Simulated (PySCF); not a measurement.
# C2H8Si2: core binding energies at several levels of theory

Aim: compute the core binding energies of C2H8Si2 (`[SiH3]/C=C\[SiH3]`) at several levels, and see how far they spread and what each costs.

The runs use PySCF 2.14.0, with density-fitted response routines of our own; the level of theory stands in each step. All values are computed, except where a source is named. Atoms are numbered from 0 throughout.

### Step 1. Starting geometry

12 atoms, charge 0, multiplicity 1; geometry from: GFN2-xTB. The atoms were then displaced at random by about 0.01 Å, so the start is not that level's minimum.

Bonds of the start (Å): Si0–C1 1.91, C1–C2 1.35, C2–Si3 1.85, Si0–H4 1.44, Si0–H5 1.47, Si0–H6 1.45, C1–H7 1.11, C2–H8 1.09, Si3–H9 1.50, Si3–H10 1.47, Si3–H11 1.45.

### Step 2. Optimising the geometry at PBE0-D3(BJ)/def2-SVP

What the job is given:

```
{"job": {"xc": "PBE0", "basis": "def2-SVP", "d3": "d3bj", "grid": 1, "shake": 0.01, "kind": "geom"}, "charge": 0, "multiplicity": 1}
Si     1.815390    -0.509000    -0.287550
C      0.684830     0.978180     0.113160
C     -0.653110     1.003860     0.253980
Si    -1.795040    -0.439070     0.103670
H      2.707750    -0.700110     0.825160
H      2.576560    -0.135890    -1.485590
H      1.030480    -1.701210    -0.535400
H      1.246120     1.924890     0.239350
H     -1.097720     1.966560     0.521720
H     -3.189410     0.089510     0.264830
H     -1.586570    -1.425290     1.175410
H     -1.699590    -1.080700    -1.197760
```

The run is started by

```sh
> OMP_NUM_THREADS=1 python probes_run.py task.json out
```

The driver reads the jobs from task.json and runs them one after another.

The program printed:

```text
step   0  E = -659.38044823  max force = 0.027164
step   1  E = -659.38496234  max force = 0.003251
step   2  E = -659.38495535  max force = 0.002220
step   3  E = -659.38508113  max force = 0.000826
step   4  E = -659.38509792  max force = 0.000304
step   5  E = -659.38510543  max force = 0.000286
optimisation converged
```

Wall time 21 s (1 thread of Arm Neoverse V1, shared host); peak memory 0.43 GiB.

Along the way:

| step | energy from step 0 (eV) | largest force component (eV/Å) |
| --- | --- | --- |
| 0 | 0.0000 | 1.3968 |
| 1 | -0.1228 | 0.1672 |
| 2 | -0.1226 | 0.1142 |
| 3 | -0.1261 | 0.0425 |
| 4 | -0.1265 | 0.0156 |
| 5 | -0.1267 | 0.0147 |

Close pairs (by a distance rule), those that changed most:

```csv
bond,before (Å),after (Å),change (Å)
Si0–H4,1.439,1.495,+0.056
Si0–H6,1.449,1.494,+0.045
Si3–H11,1.454,1.494,+0.040
C2–Si3,1.846,1.886,+0.040
Si0–C1,1.911,1.874,-0.036
Si0–H5,1.468,1.495,+0.028
Si3–H10,1.471,1.495,+0.024
C1–H7,1.108,1.101,-0.007
```

The next job starts from the end point, and lists it.

```
                         at the end point                value
  point group (found at 0.08 Å tolerance)                   C1
rotational constants (GHz, main isotopes)  8.613, 2.166, 1.803
                        dipole moment (D)                 0.78
```

### Step 3. X-ray photoelectron lines: SCAN, X2C

What the job is given:

```
{"job": {"kind": "xps"}, "charge": 0, "multiplicity": 1}
Si     1.701820    -0.467757    -0.351186
C      0.607490     0.997947     0.058379
C     -0.730395     0.982560     0.203174
Si    -1.893448    -0.490131     0.012491
H      2.671194    -0.712782     0.760316
H      2.485480    -0.199059    -1.596199
H      0.868080    -1.691419    -0.548308
H      1.123699     1.959017     0.204434
H     -1.218093     1.934500     0.460618
H     -3.293417     0.004325     0.179301
H     -1.632350    -1.534169     1.050847
H     -1.766523    -1.121052    -1.336140
```

Method: delta-SCF UKS SCAN, pcX-2 on the ionised atom, pcseg-1 elsewhere, spin-free X2C.

The program printed:

```text
ground state, core basis on atom 0 (Si), 146 functions
  cycle   1  E = -661.08302605  |g| = 3.58e-01
  cycle   2  E = -661.04873123  |g| = 4.80e-01
  cycle   3  E = -661.11861088  |g| = 4.26e-02
  cycle   4  E = -661.11930136  |g| = 1.14e-02
  cycle   5  E = -661.11933231  |g| = 7.19e-03
  cycle   6  E = -661.11934142  |g| = 2.59e-03
  cycle   7  E = -661.11934599  |g| = 4.33e-04
  E(ground) = -661.14380658 Eh
hole in Si 1s of atom 0
  cycle   1  E = -592.19352919  |g| = 4.35e+00
  cycle   2  E = -592.25805669  |g| = 2.13e+00
  cycle   3  E = -592.77617818  |g| = 8.61e-01
  cycle   4  E = -593.08916381  |g| = 5.16e-01
  cycle   5  E = -593.23701299  |g| = 1.74e-01
  cycle   6  E = -593.25313953  |g| = 4.52e-02
  cycle   7  E = -593.25398743  |g| = 2.37e-02
  cycle   8  E = -593.25434438  |g| = 4.37e-03
  cycle   9  E = -593.25435458  |g| = 1.38e-03
  cycle  10  E = -593.25435549  |g| = 3.58e-04
  E(ion) = -593.28656140 Eh   <S^2> = 0.7524   hole on atom = 1.000   binding energy = 1846.490 eV
hole in Si 2p of atom 0
  cycle   1  E = -656.85174515  |g| = 1.23e+00
  cycle   2  E = -656.69597726  |g| = 1.10e+00
  cycle   3  E = -657.07790471  |g| = 3.94e-01
  cycle   4  E = -657.15367235  |g| = 2.05e-01
  cycle   5  E = -657.17565522  |g| = 5.64e-02
  cycle   6  E = -657.17726296  |g| = 2.33e-02
  cycle   7  E = -657.17759445  |g| = 4.95e-03
  cycle   8  E = -657.17760938  |g| = 1.15e-03
  cycle   9  E = -657.17761029  |g| = 3.97e-04
  E(ion) = -657.21338216 Eh   <S^2> = 0.7521   hole on atom = 1.003   binding energy = 106.952 eV
  2p3/2 = 106.735 eV   2p1/2 = 107.359 eV
ground state, core basis on atom 1 (C), 135 functions
  cycle   1  E = -661.02706764  |g| = 6.17e-02
  cycle   2  E = -661.02688001  |g| = 3.91e-02
  cycle   3  E = -661.02681714  |g| = 4.17e-02
  cycle   4  E = -661.02727378  |g| = 8.22e-03
  cycle   5  E = -661.02729425  |g| = 6.57e-04
  cycle   6  E = -661.02729596  |g| = 2.16e-04
  E(ground) = -661.09327276 Eh
hole in C 1s of atom 1
  cycle   1  E = -649.76956325  |g| = 1.51e+00
  cycle   2  E = -648.39872839  |g| = 2.10e+00
  cycle   3  E = -650.26088763  |g| = 4.05e-01
  cycle   4  E = -650.33112162  |g| = 2.18e-01
  cycle   5  E = -650.35425918  |g| = 1.37e-01
  cycle   6  E = -650.36393086  |g| = 1.55e-02
  cycle   7  E = -650.36415438  |g| = 5.98e-03
  cycle   8  E = -650.36421340  |g| = 3.51e-03
  cycle   9  E = -650.36425274  |g| = 1.91e-03
  cycle  10  E = -650.36426174  |g| = 9.41e-04
  cycle  11  E = -650.36426567  |g| = 3.97e-04
  E(ion) = -650.42882990 Eh   <S^2> = 0.8052   hole on atom = 1.000   binding energy = 290.194 eV
```

Wall time 16 s (1 thread of Arm Neoverse V1, shared host); peak memory 0.44 GiB.

The holes in one table. −ε is the ground-state orbital energy:

| hole | stands for | environment | ΔSCF (eV; 2p as the shell's mean) | −ε (eV) | ⟨S²⟩ |
| --- | --- | --- | --- | --- | --- |
| Si1s on Si0 | Si0, Si3 | silicon bonded to C, 3 H | 1846.49 | 1793.4 | 0.752 |
| Si2p on Si0 | Si0, Si3 | silicon bonded to C, 3 H | 106.94 | 96.2 | 0.752 |
| C1s on C1 | C1, C2 | alkene CH | 290.19 | 274.0 | 0.805 |

Each hole run stands for the others of its class of like atoms.

With the spin-orbit splitting: Si0 2p3/2 106.74, 2p1/2 107.36 eV. The table gives each 2p level as the mean over the whole 2p shell (two parts 2p3/2, one part 2p1/2), which differs a little from the single hole in the log.

### Step 4. Core holes by ΔSCF: B3LYP, X2C

Settings changed since step 3:

```diff
@@ -1,2 +1,2 @@
-{"job": {"kind": "xps"}, "charge": 0, "multiplicity": 1}
+{"job": {"kind": "xps", "xc": "B3LYP"}, "charge": 0, "multiplicity": 1}
 Si     1.701820    -0.467757    -0.351186
```

Level: delta-SCF UKS B3LYP, pcX-2 on the ionised atom, pcseg-1 elsewhere, spin-free X2C.

The program printed:

```text
ground state, core basis on atom 0 (Si), 146 functions
  cycle   1  E = -661.17482636  |g| = 2.84e-01
  cycle   2  E = -661.16491469  |g| = 3.34e-01
  cycle   3  E = -661.19677866  |g| = 3.19e-02
  cycle   4  E = -661.19710419  |g| = 9.54e-03
  cycle   5  E = -661.19711826  |g| = 6.28e-03
  cycle   6  E = -661.19712806  |g| = 9.10e-04
  cycle   7  E = -661.19712832  |g| = 1.38e-04
  E(ground) = -661.19693149 Eh
hole in Si 1s of atom 0
  cycle   1  E = -592.31010985  |g| = 4.39e+00
  cycle   2  E = -592.63987860  |g| = 2.00e+00
  cycle   3  E = -593.15888498  |g| = 6.40e-01
  cycle   4  E = -593.30362613  |g| = 3.79e-01
  cycle   5  E = -593.38171327  |g| = 1.13e-01
  cycle   6  E = -593.38814103  |g| = 2.09e-02
  cycle   7  E = -593.38834950  |g| = 8.84e-03
  cycle   8  E = -593.38839822  |g| = 6.86e-04
  cycle   9  E = -593.38839936  |g| = 2.23e-04
  E(ion) = -593.38817270 Eh   <S^2> = 0.7518   hole on atom = 1.000   binding energy = 1845.170 eV
hole in Si 2p of atom 0
  cycle   1  E = -656.93803548  |g| = 1.22e+00
  cycle   2  E = -656.93585545  |g| = 9.79e-01
  cycle   3  E = -657.22720666  |g| = 2.57e-01
  cycle   4  E = -657.25595197  |g| = 1.40e-01
  cycle   5  E = -657.26602877  |g| = 3.43e-02
  cycle   6  E = -657.26661504  |g| = 1.07e-02
  cycle   7  E = -657.26668465  |g| = 9.13e-04
  cycle   8  E = -657.26668535  |g| = 3.84e-04
  E(ion) = -657.26647763 Eh   <S^2> = 0.7524   hole on atom = 1.002   binding energy = 106.953 eV
  2p3/2 = 106.740 eV   2p1/2 = 107.358 eV
ground state, core basis on atom 1 (C), 135 functions
  cycle   1  E = -661.13174620  |g| = 4.47e-02
  cycle   2  E = -661.13162844  |g| = 2.92e-02
  cycle   3  E = -661.13169496  |g| = 2.58e-02
  cycle   4  E = -661.13186612  |g| = 4.55e-03
  cycle   5  E = -661.13187175  |g| = 8.08e-04
  cycle   6  E = -661.13187182  |g| = 5.71e-05
  E(ground) = -661.13167309 Eh
hole in C 1s of atom 1
  cycle   1  E = -649.87986367  |g| = 1.52e+00
  cycle   2  E = -648.94818054  |g| = 1.96e+00
  cycle   3  E = -650.41116019  |g| = 3.22e-01
  cycle   4  E = -650.45847304  |g| = 1.12e-01
  cycle   5  E = -650.46405396  |g| = 3.73e-02
  cycle   6  E = -650.46486688  |g| = 7.73e-03
  cycle   7  E = -650.46492824  |g| = 2.76e-03
  cycle   8  E = -650.46495214  |g| = 1.50e-03
  cycle   9  E = -650.46496139  |g| = 5.17e-04
  cycle  10  E = -650.46496139  |g| = 1.03e-04
  E(ion) = -650.46469368 Eh   <S^2> = 0.7751   hole on atom = 1.000   binding energy = 290.263 eV
```

Wall time 17 s (1 thread of Arm Neoverse V1, shared host); peak memory 0.54 GiB.

Binding energies by hole, beside the orbital energy of the ground state; the difference holds orbital relaxation and, for a density functional, its self-interaction error:

```
       hole  stands for               environment  ΔSCF (eV; 2p as the shell's mean)  −ε (eV)   ⟨S²⟩
Si1s on Si0    Si0, Si3  silicon bonded to C, 3 H                            1845.17   1802.9  0.752
Si2p on Si0    Si0, Si3  silicon bonded to C, 3 H                             106.95     98.8  0.752
  C1s on C1      C1, C2                 alkene CH                             290.26    277.3  0.775
```

Each hole run stands for the others of its class of like atoms.

With the spin-orbit splitting: Si0 2p3/2 106.74, 2p1/2 107.36 eV. The table gives each 2p level as the mean over the whole 2p shell (two parts 2p3/2, one part 2p1/2), which differs a little from the single hole in the log.

### Step 5. X-ray photoelectron lines: PBE0, X2C

Settings changed since step 4:

```diff
@@ -1,2 +1,2 @@
-{"job": {"kind": "xps", "xc": "B3LYP"}, "charge": 0, "multiplicity": 1}
+{"job": {"kind": "xps", "xc": "PBE0"}, "charge": 0, "multiplicity": 1}
 Si     1.701820    -0.467757    -0.351186
```

Method: delta-SCF UKS PBE0, pcX-2 on the ionised atom, pcseg-1 elsewhere, spin-free X2C.

The program printed:

```text
ground state, core basis on atom 0 (Si), 146 functions
  cycle   1  E = -660.77422005  |g| = 2.41e-01
  cycle   2  E = -660.77128121  |g| = 2.56e-01
  cycle   3  E = -660.78986879  |g| = 2.72e-02
  cycle   4  E = -660.79009418  |g| = 7.96e-03
  cycle   5  E = -660.79010657  |g| = 4.76e-03
  cycle   6  E = -660.79011168  |g| = 5.40e-04
  cycle   7  E = -660.79011089  |g| = 1.08e-04
  E(ground) = -660.78997718 Eh
hole in Si 1s of atom 0
  cycle   1  E = -591.93490949  |g| = 4.38e+00
  cycle   2  E = -592.39024943  |g| = 1.86e+00
  cycle   3  E = -592.84634288  |g| = 5.51e-01
  cycle   4  E = -592.95364589  |g| = 3.20e-01
  cycle   5  E = -593.00925870  |g| = 8.69e-02
  cycle   6  E = -593.01307100  |g| = 1.53e-02
  cycle   7  E = -593.01318683  |g| = 6.05e-03
  cycle   8  E = -593.01320947  |g| = 5.67e-04
  cycle   9  E = -593.01320914  |g| = 2.12e-04
  E(ion) = -593.01304228 Eh   <S^2> = 0.7519   hole on atom = 1.000   binding energy = 1844.304 eV
hole in Si 2p of atom 0
  cycle   1  E = -656.54451998  |g| = 1.22e+00
  cycle   2  E = -656.59847048  |g| = 8.98e-01
  cycle   3  E = -656.84197503  |g| = 2.27e-01
  cycle   4  E = -656.86476633  |g| = 1.19e-01
  cycle   5  E = -656.87205471  |g| = 2.76e-02
  cycle   6  E = -656.87244180  |g| = 8.07e-03
  cycle   7  E = -656.87248049  |g| = 9.38e-04
  cycle   8  E = -656.87248231  |g| = 3.98e-04
  E(ion) = -656.87232886 Eh   <S^2> = 0.7529   hole on atom = 1.002   binding energy = 106.605 eV
  2p3/2 = 106.392 eV   2p1/2 = 107.008 eV
ground state, core basis on atom 1 (C), 135 functions
  cycle   1  E = -660.72580315  |g| = 5.89e-02
  cycle   2  E = -660.72574934  |g| = 2.20e-02
  cycle   3  E = -660.72568384  |g| = 2.75e-02
  cycle   4  E = -660.72588346  |g| = 3.59e-03
  cycle   5  E = -660.72588618  |g| = 4.79e-04
  E(ground) = -660.72579542 Eh
hole in C 1s of atom 1
  cycle   1  E = -649.49092222  |g| = 1.52e+00
  cycle   2  E = -648.75080838  |g| = 1.83e+00
  cycle   3  E = -650.02484456  |g| = 3.19e-01
  cycle   4  E = -650.06950845  |g| = 1.19e-01
  cycle   5  E = -650.07532335  |g| = 4.48e-02
  cycle   6  E = -650.07656184  |g| = 6.90e-03
  cycle   7  E = -650.07665516  |g| = 3.51e-03
  cycle   8  E = -650.07670416  |g| = 2.12e-03
  cycle   9  E = -650.07672346  |g| = 6.24e-04
  cycle  10  E = -650.07672425  |g| = 1.17e-04
  E(ion) = -650.07654669 Eh   <S^2> = 0.7878   hole on atom = 1.000   binding energy = 289.781 eV
```

It took 16 s on 1 thread of Arm Neoverse V1, shared host; peak memory 0.52 GiB.

The holes in one table. −ε is the ground-state orbital energy:

```
       hole  stands for               environment  ΔSCF (eV; 2p as the shell's mean)  −ε (eV)   ⟨S²⟩
Si1s on Si0    Si0, Si3  silicon bonded to C, 3 H                            1844.30   1806.6  0.752
Si2p on Si0    Si0, Si3  silicon bonded to C, 3 H                             106.60     99.5  0.753
  C1s on C1      C1, C2                 alkene CH                             289.78    278.7  0.788
```

Each hole run stands for the others of its class of like atoms.

With the spin-orbit splitting: Si0 2p3/2 106.39, 2p1/2 107.01 eV. The table gives each 2p level as the mean over the whole 2p shell (two parts 2p3/2, one part 2p1/2), which differs a little from the single hole in the log.

### Step 6. Core-electron binding energies: PBE, X2C

Settings changed since step 5:

```diff
@@ -1,2 +1,2 @@
-{"job": {"kind": "xps", "xc": "PBE0"}, "charge": 0, "multiplicity": 1}
+{"job": {"kind": "xps", "xc": "PBE"}, "charge": 0, "multiplicity": 1}
 Si     1.701820    -0.467757    -0.351186
```

Method: delta-SCF UKS PBE, pcX-2 on the ionised atom, pcseg-1 elsewhere, spin-free X2C.

The program printed:

```text
ground state, core basis on atom 0 (Si), 146 functions
  cycle   1  E = -660.68503966  |g| = 3.60e-01
  cycle   2  E = -660.62929746  |g| = 5.62e-01
  cycle   3  E = -660.72171973  |g| = 5.73e-02
  cycle   4  E = -660.72288051  |g| = 2.00e-02
  cycle   5  E = -660.72290972  |g| = 1.75e-02
  cycle   6  E = -660.72299799  |g| = 1.52e-03
  cycle   7  E = -660.72299768  |g| = 3.06e-04
  E(ground) = -660.72280211 Eh
hole in Si 1s of atom 0
  cycle   1  E = -591.90049011  |g| = 4.42e+00
  cycle   2  E = -591.49488880  |g| = 2.45e+00
  cycle   3  E = -592.13697393  |g| = 1.12e+00
  cycle   4  E = -592.70111438  |g| = 6.80e-01
  cycle   5  E = -592.93713508  |g| = 3.06e-01
  cycle   6  E = -592.98559962  |g| = 6.22e-02
  cycle   7  E = -592.98712003  |g| = 3.74e-02
  cycle   8  E = -592.98801005  |g| = 4.13e-03
  cycle   9  E = -592.98802294  |g| = 9.24e-04
  cycle  10  E = -592.98802351  |g| = 2.61e-04
  E(ion) = -592.98779303 Eh   <S^2> = 0.7515   hole on atom = 1.000   binding energy = 1843.163 eV
hole in Si 2p of atom 0
  cycle   1  E = -656.48613149  |g| = 1.23e+00
  cycle   2  E = -656.11561924  |g| = 1.30e+00
  cycle   3  E = -656.66463604  |g| = 4.86e-01
  cycle   4  E = -656.77209398  |g| = 2.83e-01
  cycle   5  E = -656.81300652  |g| = 8.42e-02
  cycle   6  E = -656.81637136  |g| = 3.41e-02
  cycle   7  E = -656.81711787  |g| = 2.20e-03
  cycle   8  E = -656.81712091  |g| = 9.65e-04
  cycle   9  E = -656.81712096  |g| = 2.10e-04
  E(ion) = -656.81690861 Eh   <S^2> = 0.7518   hole on atom = 1.002   binding energy = 106.285 eV
  2p3/2 = 106.070 eV   2p1/2 = 106.693 eV
ground state, core basis on atom 1 (C), 135 functions
  cycle   1  E = -660.65763906  |g| = 7.43e-02
  cycle   2  E = -660.65718020  |g| = 4.56e-02
  cycle   3  E = -660.65646603  |g| = 6.89e-02
  cycle   4  E = -660.65776654  |g| = 1.15e-02
  cycle   5  E = -660.65780755  |g| = 2.10e-03
  cycle   6  E = -660.65780972  |g| = 1.80e-04
  E(ground) = -660.65766000 Eh
hole in C 1s of atom 1
  cycle   1  E = -649.43632923  |g| = 1.53e+00
  cycle   2  E = -647.48199266  |g| = 2.37e+00
  cycle   3  E = -649.88125354  |g| = 4.54e-01
  cycle   4  E = -649.90504207  |g| = 4.43e-01
  cycle   5  E = -650.00809171  |g| = 1.63e-01
  cycle   6  E = -650.02167239  |g| = 2.78e-02
  cycle   7  E = -650.02215162  |g| = 4.59e-03
  cycle   8  E = -650.02216889  |g| = 1.17e-03
  cycle   9  E = -650.02217131  |g| = 5.81e-04
  cycle  10  E = -650.02217182  |g| = 1.90e-04
  E(ion) = -650.02191682 Eh   <S^2> = 0.7742   hole on atom = 1.000   binding energy = 289.413 eV
```

It took 9.5 s on 1 thread of Arm Neoverse V1, shared host; peak memory 0.52 GiB.

The holes in one table. −ε is the ground-state orbital energy:

```
       hole  stands for               environment  ΔSCF (eV; 2p as the shell's mean)  −ε (eV)   ⟨S²⟩
Si1s on Si0    Si0, Si3  silicon bonded to C, 3 H                            1843.16   1783.4  0.751
Si2p on Si0    Si0, Si3  silicon bonded to C, 3 H                             106.28     94.0  0.752
  C1s on C1      C1, C2                 alkene CH                             289.41    269.5  0.774
```

Each hole run stands for the others of its class of like atoms.

With the spin-orbit splitting: Si0 2p3/2 106.07, 2p1/2 106.69 eV. The table gives each 2p level as the mean over the whole 2p shell (two parts 2p3/2, one part 2p1/2), which differs a little from the single hole in the log.

### Step 7. Core-electron binding energies: HF, X2C

Settings changed since step 6:

```diff
@@ -1,2 +1,2 @@
-{"job": {"kind": "xps", "xc": "PBE"}, "charge": 0, "multiplicity": 1}
+{"job": {"kind": "xps", "xc": "HF"}, "charge": 0, "multiplicity": 1}
 Si     1.701820    -0.467757    -0.351186
```

With the program's defaults for keys left out, this is: delta-SCF UKS HF, pcX-2 on the ionised atom, pcseg-1 elsewhere, spin-free X2C.

The program printed:

```text
ground state, core basis on atom 0 (Si), 146 functions
  cycle   1  E = -659.32057294  |g| = 3.28e-01
  cycle   2  E = -659.37176510  |g| = 9.58e-02
  cycle   3  E = -659.37642272  |g| = 3.16e-02
  cycle   4  E = -659.37679944  |g| = 5.97e-03
  cycle   5  E = -659.37681824  |g| = 1.74e-03
  cycle   6  E = -659.37682008  |g| = 5.28e-04
  cycle   7  E = -659.37682026  |g| = 1.66e-04
  E(ground) = -659.37682026 Eh
hole in Si 1s of atom 0
  cycle   1  E = -590.43445350  |g| = 4.32e+00
  cycle   2  E = -591.38545117  |g| = 1.00e+00
  cycle   3  E = -591.48265290  |g| = 8.80e-02
  cycle   4  E = -591.48504348  |g| = 2.99e-02
  cycle   5  E = -591.48550903  |g| = 7.12e-03
  cycle   6  E = -591.48557759  |g| = 3.73e-03
  cycle   7  E = -591.48560082  |g| = 1.86e-03
  cycle   8  E = -591.48561020  |g| = 1.00e-03
  cycle   9  E = -591.48561359  |g| = 6.75e-04
  cycle  10  E = -591.48561589  |g| = 5.49e-04
  cycle  11  E = -591.48561751  |g| = 5.28e-04
  cycle  12  E = -591.48561961  |g| = 5.20e-04
  cycle  13  E = -591.48562667  |g| = 4.96e-04
  E(ion) = -591.48562667 Eh   <S^2> = 0.7558   hole on atom = 1.000   binding energy = 1847.413 eV
hole in Si 2p of atom 0
  cycle   1  E = -655.14564198  |g| = 1.20e+00
  cycle   2  E = -655.43572744  |g| = 3.94e-01
  cycle   3  E = -655.46462904  |g| = 4.00e-02
  cycle   4  E = -655.46553286  |g| = 2.27e-02
  cycle   5  E = -655.46586801  |g| = 7.38e-03
  cycle   6  E = -655.46598239  |g| = 4.05e-03
  cycle   7  E = -655.46601992  |g| = 1.74e-03
  cycle   8  E = -655.46602775  |g| = 8.52e-04
  cycle   9  E = -655.46602995  |g| = 5.18e-04
  cycle  10  E = -655.46603108  |g| = 4.18e-04
  E(ion) = -655.46603108 Eh   <S^2> = 0.7615   hole on atom = 1.002   binding energy = 106.418 eV
  2p3/2 = 106.215 eV   2p1/2 = 106.809 eV
ground state, core basis on atom 1 (C), 135 functions
  cycle   1  E = -659.31156461  |g| = 2.80e-02
  cycle   2  E = -659.31167575  |g| = 4.97e-03
  cycle   3  E = -659.31168385  |g| = 2.48e-03
  cycle   4  E = -659.31168569  |g| = 5.48e-04
  cycle   5  E = -659.31168587  |g| = 1.72e-04
  E(ground) = -659.31168587 Eh
hole in C 1s of atom 1
  cycle   1  E = -648.06825816  |g| = 1.50e+00
  cycle   2  E = -648.36031815  |g| = 9.21e-01
  cycle   3  E = -648.64731993  |g| = 1.33e-01
  cycle   4  E = -648.65629951  |g| = 3.92e-02
  cycle   5  E = -648.65764147  |g| = 2.21e-02
  cycle   6  E = -648.65906561  |g| = 1.55e-02
  cycle   7  E = -648.66033774  |g| = 1.20e-02
  cycle   8  E = -648.66150054  |g| = 7.65e-03
  cycle   9  E = -648.66212610  |g| = 2.57e-03
  cycle  10  E = -648.66214473  |g| = 1.07e-03
  cycle  11  E = -648.66214964  |g| = 4.37e-04
  E(ion) = -648.66214964 Eh   <S^2> = 0.9740   hole on atom = 1.000   binding energy = 289.789 eV
```

Wall time 11 s (1 thread of Arm Neoverse V1, shared host); peak memory 0.52 GiB.

The holes in one table. −ε is the ground-state orbital energy:

| hole | stands for | environment | ΔSCF (eV; 2p as the shell's mean) | −ε (eV) | ⟨S²⟩ |
| --- | --- | --- | --- | --- | --- |
| Si1s on Si0 | Si0, Si3 | silicon bonded to C, 3 H | 1847.41 | 1876.0 | 0.756 |
| Si2p on Si0 | Si0, Si3 | silicon bonded to C, 3 H | 106.41 | 115.1 | 0.761 |
| C1s on C1 | C1, C2 | alkene CH | 289.79 (doubtful) | 305.9 | 0.974 |

Each hole run stands for the others of its class of like atoms.

Doubtful: the ion did not converge, its hole moved, or its ⟨S²⟩ is well above 0.75.

With the spin-orbit splitting: Si0 2p3/2 106.21, 2p1/2 106.81 eV. The table gives each 2p level as the mean over the whole 2p shell (two parts 2p3/2, one part 2p1/2), which differs a little from the single hole in the log.

(Continued in part 2 of 2.)
